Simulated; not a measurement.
# Hg2Ru: a trial structure relaxed

Aim: relax Hg2Ru from this start, MoSi2 (C11b) type (I4/mmm, No. 139), and see where it ends.

Program: an electronic-structure code. Level of theory: DFT PBE, scalar-relativistic, plane waves, PAW. These are calculated values, not measurements.

## (1) Starting point

It takes space group I4/mmm (No. 139, tetragonal). Conventional cell: a = 3.675 Å, b = 3.675 Å, c = 9.015 Å, α = 90.00°, β = 90.00°, γ = 90.00°. Hg (site symmetry 4mm) has 5 Hg at 2.97 to 3.02 Å and 5 Ru at 2.99 to 3.02 Å as nearest neighbours. Around Ru (site symmetry 4/mmm) lie 10 Hg at 2.99 to 3.02 Å.

As a file:

```xyz
3
Lattice="-1.8374 1.8374 4.5075 1.8374 -1.8374 4.5075 1.8374 1.8374 -4.5075" Properties=species:S:1:pos:R:3 pbc="T T T"
Hg    0.0000    0.0000    5.9949
Hg    0.0000    0.0000    3.0200
Ru    0.0000    0.0000    0.0000
```

## (2) Probe: one point at the start

input.yaml

```yaml
crystal:
  lattice:
    - [-1.837434556, 1.837434556, 4.5074566451]
    - [1.837434556, -1.837434556, 4.5074566451]
    - [1.837434556, 1.837434556, -4.5074566451]
  atoms:
    - { symbol: Hg, position: [0.665, 0.665, 0.0] }
    - { symbol: Hg, position: [0.335, 0.335, 0.0] }
    - { symbol: Ru, position: [0.0, 0.0, 0.0] }
basis:
  ecutwfc: 420
kpoints:
  mp_grid: { grid: [8, 8, 8] }
hamiltonian:
  xc: pbe
scf:
  occupations: { method: gaussian, width: 0.1 }
  lower_state_search: "off"
output:
  forces: true
  stress: true
  eigenvalues: true
```

Run with:

```sh
$ dft run input.yaml --threads 1 --pin off --max-ram 2560MiB --backend cpu --events-out ev --progress --plain --runs-dir out
```

Output, shortened:

```text
Warning: RAYON_NUM_THREADS=1 ignored (pool sized by the plan → 1); use --threads N
[...]
Pseudopotentials: kind: paw
Pseudopotential: Hg, paw, valence charge 20, recommended cutoff 420 eV (normal), Hg.paw
Pseudopotential: Ru, paw, valence charge 16, recommended cutoff 420 eV (normal), Ru.paw
Functional definition: PBE
[...]
Crystal: 3 atoms, lattice volume = 60.872 Å³
Basis set: ecut = 420 eV, 1203 PW (Γ), FFT grids on a1+a3, a2+a3, a3, exchange–correlation on 50×50×72 points (8 copies of the dense FFT grid, shifted against one another)
Bands: 34, of which v1, the nominal top of the filled ones, is band 28 counted from 1 (27 counted from 0)
Symmetry: 16 space group operations
[...]
SCF iter   7: F=-33503.456670 eV  HF=-33503.456670 eV  |F-HF|=4.18e-8  |Δ(HF+E_count)|=   4.19e-8  Δρ=1.20e-5  dr2=9.61e-8  ethr=1.79e-10  ⟨swp⟩=6.9  Hψ=8995  notcnv=0
[...]
SCF converged after 7 iterations
Free energy (F): -33503.456670 eV
[...]
E sigma→0 (E₀):  -33503.447807 eV
Entropy (-TS):   -0.017725 eV (-5.908 meV/atom)
Fermi energy:    16.488607 eV
[...]
--- Forces (eV/Å), atoms counted from 1 ---
  atom   1  Hg     0.00000000     0.00000000    -0.51404319
  atom   2  Hg     0.00000000     0.00000000     0.51404319
  atom   3  Ru     0.00000000     0.00000000     0.00000000
[...]
--- Stress (GPa, compression-positive) ---
       -7.387091       0.000000       0.000000
        0.000000      -7.387091       0.000000
        0.000000       0.000000      -6.102556
  P = ⅓ Tr σ = -6.9589 GPa (-69.589 kbar)
--- Band table (eV; the first three rows and the last of 59) ---
[...]
```

Wall time 4 s (1 thread of Intel Xeon Platinum 8488C (Sapphire Rapids), shared host); peak memory 0.41 GiB.

From the probe: pressure -7.0 GPa, largest force 0.51 eV/Å, gap on this mesh none (metal). Stress or forces are large, so a loose relaxation on a coarse mesh comes first.

(Part 1 of 3 ends here.)
